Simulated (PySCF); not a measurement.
# BBrClF (bromochlorofluoroborane): MP2/6-311G(d,p)

Aim: the vertical ionisation energy of BBrClF (bromochlorofluoroborane) at MP2/6-311G**, from 2 runs. The job is set up through a Python script.

Program for the calculation: PySCF 2.14.0.

### 1 The structure to begin with

BBrClF: 4 atoms, total charge 0, spin state singlet. SMILES: `FB(Cl)Br`. The shape is that of a PBE0-D4/def2-TZVP optimisation.

Bond lengths: F1–B2 1.309 Å, B2–Cl3 1.737 Å, B2–Br4 1.903 Å. Angles: F1–B2–Cl3 119.4°, F1–B2–Br4 119.0°, Cl3–B2–Br4 121.6°.

### 2 A single-point energy at MP2/6-311G(d,p)

The input, calc.py:

```python
from pyscf import gto, mp

mol = gto.M(
    atom=[
    ('F', (-0.037800, -1.335000, -0.542400)),
    ('B', (0.000500, -0.136300, -0.018100)),
    ('Cl', (-0.369900, 0.071000, 1.666000)),
    ('Br', (0.462600, 1.340100, -1.125800)),
],
    charge=0,
    spin=0,
    basis='6-311g**',
    verbose=3,
    max_memory=1860,
)

mf = mol.RHF()
mf.conv_tol = 1e-10
mf.kernel()
if not mf.converged:
    mf = mf.newton().run(mf.mo_coeff, mf.mo_occ)

pt = mp.MP2(mf, frozen=16).run()
energy = pt.e_tot
print('Final energy', energy)
```

Run with:

```console
$ OMP_NUM_THREADS=1 python calc.py
```

The program printed:

```text
converged SCF energy = -3156.16965307308
E(RMP2) = -3156.87042427496  E_corr = -0.700771201872527
E(SCS-RMP2) = -3156.82872996907  E_corr = -0.659076895984155
Final energy -3156.8704242749554
```

Wall time 3.3 s (1 thread of Arm Neoverse V1, shared host); peak memory 0.3 GiB.

### 3 The doublet cation, same level

The input, run.py:

```python
from pyscf import gto, scf, mp

mol = gto.M(
    atom='F -0.037800 -1.335000 -0.542400; B 0.000500 -0.136300 -0.018100; Cl -0.369900 0.071000 1.666000; Br 0.462600 1.340100 -1.125800',
    basis='6-311g**',
    spin=1,
    verbose=3,
    charge=1,
    max_memory=1860,
)

calc0 = scf.UHF(mol)
calc0.conv_tol = 1e-10
calc0.kernel()
if not calc0.converged:
    calc0 = calc0.newton().run(calc0.mo_coeff, calc0.mo_occ)

pt = mp.MP2(calc0, frozen=16).run()
e_final = pt.e_tot
print('E = %.10f Eh' % e_final)
```

Run with:

```console
$ OMP_NUM_THREADS=1 python run.py
```

The program printed:

```text
converged SCF energy = -3155.7746862104  <S^2> = 0.75788503  2S+1 = 2.0078695
E(UMP2) = -3156.45218841961  E_corr = -0.677502209217588
E(SCS-UMP2) = -3156.41314333683  E_corr = -0.638457126435674
E = -3156.4521884196 Eh
```

Run time: 6.9 s. Hardware: 1 thread of Arm Neoverse V1, shared host; peak memory 0.32 GiB.

### 4 Outcome

Level: MP2/6-311G**, 16 core orbitals frozen.

```
                                                                  quantity           value
                                              singlet BBrClF: total energy  -3156.87042 Eh
                      singlet BBrClF: dipole moment (Hartree–Fock density)          0.20 D
                       singlet BBrClF: HOMO energy (Hartree–Fock orbitals)       -11.97 eV
                       singlet BBrClF: LUMO energy (Hartree–Fock orbitals)         2.69 eV
                     singlet BBrClF: HOMO–LUMO gap (Hartree–Fock orbitals)        14.66 eV
              singlet BBrClF: correlation energy (16 core orbitals frozen)      -700.8 mEh
                                              doublet cation: total energy  -3156.45219 Eh
doublet cation: HOMO energy (Hartree–Fock orbitals) (highest over α and β)       -18.60 eV
 doublet cation: LUMO energy (Hartree–Fock orbitals) (lowest over α and β)        -9.57 eV
              doublet cation: correlation energy (16 core orbitals frozen)      -677.5 mEh
                         doublet cation: ⟨S²⟩ of the reference determinant           0.758
                        vertical ionisation energy (to the doublet cation)       11.381 eV
```

In words: The vertical ionisation energy comes to 11.38 eV (262 kcal/mol). Mulliken charges (singlet BBrClF) of the mean-field density run from -0.22 on F1 to +0.49 on B2. Mulliken charges (doublet cation) of the mean-field density run from -0.16 on F1 to +0.66 on Br4; they depend strongly on the basis.
